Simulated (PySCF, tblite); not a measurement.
# CH₁₀OSeSi₄: geometry, infrared bands and NMR shifts

Aim: predict the infrared bands and NMR shifts of CH₁₀OSeSi₄ (`O=C[Si]([SiH3])([SiH3])[Se][SiH3]`).

The runs use tblite 0.8.0 and PySCF 2.14.0, with density-fitted response routines of our own; the level of theory stands in each step. All values are computed, except where a source is named. Atoms count from 0, in the outputs and in this text.

### Step 1. The molecule as given

17 atoms, charge 0, multiplicity 1; geometry from: force field or distance geometry start.

Bonds of the start (Å): O0–C1 1.22, C1–Si2 1.86, Si2–Si3 2.24, Si2–Si4 2.24, Si2–Se5 2.27, Se5–Si6 2.29, C1–H7 1.08, Si3–H8 1.48, Si3–H9 1.47, Si3–H10 1.46, Si4–H11 1.46, Si4–H12 1.47, Si4–H13 1.47, Si6–H14 1.47, Si6–H15 1.47, Si6–H16 1.47.

### Step 2. Relaxing the molecule with GFN2-xTB

Job settings and geometry (Å):

```
{"job": {"kind": "relax", "xc": "GFN2-xTB", "basis": "xTB"}, "charge": 0, "multiplicity": 1}
O     -0.728100    -1.483200    -2.247400
C     -0.660500    -0.392900    -1.701500
Si    -0.404000    -0.315300     0.136500
Si    -0.348500     1.830000     0.782200
Si    -2.145500    -1.299000     1.145500
Se     1.496500    -1.404800     0.739500
Si     2.805000    -0.144000    -0.654000
H     -0.716600     0.520100    -2.268700
H     -0.035300     1.874700     2.228500
H     -1.662400     2.440100     0.547800
H      0.677100     2.546400     0.029600
H     -1.966700    -1.230100     2.597000
H     -3.388800    -0.600800     0.770700
H     -2.211800    -2.704100     0.712000
H      2.277100    -0.196900    -2.020600
H      4.172200    -0.677800    -0.625400
H      2.833400     1.249700    -0.181600
```

Launch:

```bash
OMP_NUM_THREADS=1 python probes_run.py task.json out
```

This one command runs all jobs of the session in turn.

**Question.** This job is followed by: GFN2-xTB harmonic vibrations, gas phase; GIAO PBE0/pcSseg-1 NMR shielding, non-relativistic, gas phase. What will the session give for the following? strongest single infrared mode (GFN2-xTB); zero-point energy (GFN2-xTB); 13C shifts against TMS (PBE0/pcSseg-1); 1H shifts against TMS (PBE0/pcSseg-1, means over atoms taken as alike); 17O shifts against H2O (PBE0/pcSseg-1); 29Si shifts against TMS (PBE0/pcSseg-1, means over atoms taken as alike); 77Se shifts against Me2Se (PBE0/pcSseg-1).

As calculated:

```
                                                                quantity                     value
                               strongest single infrared mode (GFN2-xTB)     718 cm⁻¹, 1006 km/mol
                                            zero-point energy (GFN2-xTB)             57.8 kcal/mol
                                  13C shifts against TMS (PBE0/pcSseg-1)                 247.4 ppm
  1H shifts against TMS (PBE0/pcSseg-1, means over atoms taken as alike)     12.21, 5.14, 3.76 ppm
                                  17O shifts against H2O (PBE0/pcSseg-1)                 860.4 ppm
29Si shifts against TMS (PBE0/pcSseg-1, means over atoms taken as alike)  -27.4, -56.2, -108.3 ppm
                               77Se shifts against Me2Se (PBE0/pcSseg-1)                  -689 ppm
```

In words: Relaxing lowered the energy by 0.714 eV in 238 steps; the close pair that moved most is Si2–Si3, from 2.241 to 2.354 Å. All 45 modes are real, so the xTB geometry is a minimum. The strongest single mode, at 718 cm⁻¹, has its largest shares on H7, C1, H10 and H13 (the list is cut at 4 atoms). GFN2-xTB is a fitted tight-binding method: band positions and strengths are rough. Its intensities can rank the bands wrongly. At PBE0/pcSseg-1: The widest tensor belongs to O0: span 1825 ppm, with a paramagnetic part of -926 ppm. Spin-orbit coupling is left out, which matters for shieldings and couplings at and beside the heavy atoms.

Wall time with 17 atoms in the input: PBE0/pcSseg-1 NMR shielding in PySCF, 1.8 min, on one thread of Arm Neoverse N1. The hosts were shared with other jobs.
